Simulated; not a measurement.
# Ti8O3: the cost of one run

Program: an electronic-structure code. Level of theory: DFT PBE+U, scalar-relativistic, plane waves, PAW. These are calculated values, not measurements.

2 further runs of the same task are left out: 2 set aside as unsound or not needed. Runs told in other sessions of the task aren't counted.

## Step 1: The structure to begin with

The structure is trigonal, space group P-3m1 (No. 164). The conventional cell has a = 2.994 Å, b = 2.994 Å, c = 4.887 Å, α = 90.00°, β = 90.00°, γ = 120.00°. Ti (site symmetry 3m) has 3 O at 2.17 Å in its first shell of neighbours. O (site symmetry -3m) has 6 Ti at 2.17 Å in its first shell of neighbours.

Structure file:

```cif
data_structure
_symmetry_space_group_name_H-M 'P-3m1'
_symmetry_Int_Tables_number 164
_cell_length_a 2.9943
_cell_length_b 2.9943
_cell_length_c 4.8871
_cell_angle_alpha 90.000
_cell_angle_beta 90.000
_cell_angle_gamma 120.000
_cell_volume 37.95
loop_
_atom_site_label
_atom_site_type_symbol
_atom_site_symmetry_multiplicity
_atom_site_Wyckoff_symbol
_atom_site_fract_x
_atom_site_fract_y
_atom_site_fract_z
_atom_site_occupancy
Ti1 Ti 2 d 0.66667 0.33333 0.26876 1
O1 O 1 a 0.00000 0.00000 0.00000 1
```

It is the result of an earlier relaxation at this level (volume 12.65 Å³/atom; gap on the mesh: none (metal)).

Reference energy of this cell: -5561.6461 eV (3 atoms, 18×18×10 mesh, zero smearing).

## Step 2: Next cell: 2 of 8 O atoms taken out at random

From a supercell with 8 O sites, 2 are emptied at random; the cell stays neutral and all atoms are shaken by 0.02 Å.

The cell holds 16 Ti, 6 O: a = 5.989 Å, b = 5.989 Å, c = 9.774 Å, α = 90.00°, β = 90.00°, γ = 120.00°.

## Step 3: Relaxing on a coarse mesh

Cell and atoms move without symmetry, on a coarse mesh with loose thresholds.

Input file input.yaml:

```yaml
crystal:
  lattice:
    - [5.9885211608, -1.0e-10, 0.0]
    - [-2.9942605804, 5.1862114564, 0.0]
    - [0.0, 0.0, 9.7742848997]
  atoms:
    - { symbol: Ti, position: [0.336059592, 0.1668413604, 0.1348768045] }
    - { symbol: Ti, position: [0.3310597249, 0.1659955784, 0.630419491] }
    - { symbol: Ti, position: [0.3338069628, 0.6646475964, 0.1362937538] }
    - { symbol: Ti, position: [0.3309835498, 0.6669988127, 0.6386341327] }
    - { symbol: Ti, position: [0.8372112104, 0.1757065588, 0.1343039363] }
    - { symbol: Ti, position: [0.8322009716, 0.1605013802, 0.6338921928] }
    - { symbol: Ti, position: [0.8288666526, 0.6676222405, 0.1340522348] }
    - { symbol: Ti, position: [0.836028916, 0.6668125041, 0.6347977553] }
    - { symbol: Ti, position: [0.1649428133, 0.3319435941, 0.3675157518] }
    - { symbol: Ti, position: [0.1714697271, 0.3362587499, 0.8699137026] }
    - { symbol: Ti, position: [0.1691652207, 0.8306885464, 0.3631937059] }
    - { symbol: Ti, position: [0.1668229419, 0.8358356077, 0.8662299815] }
    - { symbol: Ti, position: [0.6670777908, 0.3338936966, 0.3666300168] }
    - { symbol: Ti, position: [0.6702464618, 0.3386960754, 0.8675004488] }
    - { symbol: Ti, position: [0.6632690311, 0.835639163, 0.3661244235] }
    - { symbol: Ti, position: [0.6646738738, 0.8322071686, 0.8645797768] }
    - { symbol: O, position: [0.4998784058, 0.496371836, 0.9962352127] }
    - { symbol: O, position: [0.4993743736, 0.0047101048, 0.0021647949] }
    - { symbol: O, position: [0.4987384684, 0.9955614945, 0.5002094713] }
    - { symbol: O, position: [0.0027451715, 0.5063776925, 0.9990810432] }
    - { symbol: O, position: [0.0041856302, 0.50560438, 0.5013274039] }
    - { symbol: O, position: [0.9989060174, 0.0065591298, 0.5005946649] }
  symmetry: { detect: false }
basis:
  ecutwfc: 420
kpoints:
  mp_grid: { grid: [3, 3, 2], shift: [0.0, 0.0, 0.5] }
hamiltonian:
  xc: pbe
  hubbard: { sites: [{ species: Ti, l: d, u_eff: 4.0 }] }
scf:
  occupations: { method: gaussian, width: 0.1 }
  lower_state_search: "off"
output:
  forces: true
  stress: true
  eigenvalues: true
relax:
  adjacent_minimum: "off"
  f_tol: 0.04
  max_steps: 50
  cell: { stress_tol: 0.3 }
```

Launch:

```sh
$ dft run input.yaml --threads 4 --pin off --max-ram 9216MiB --backend cpu --events-out ev --progress --plain --runs-dir out
```

Q: Estimate wall time and peak memory on 4 threads of Arm Neoverse V2, shared host.

About 2.2 min, with a peak of 1.3 GiB.
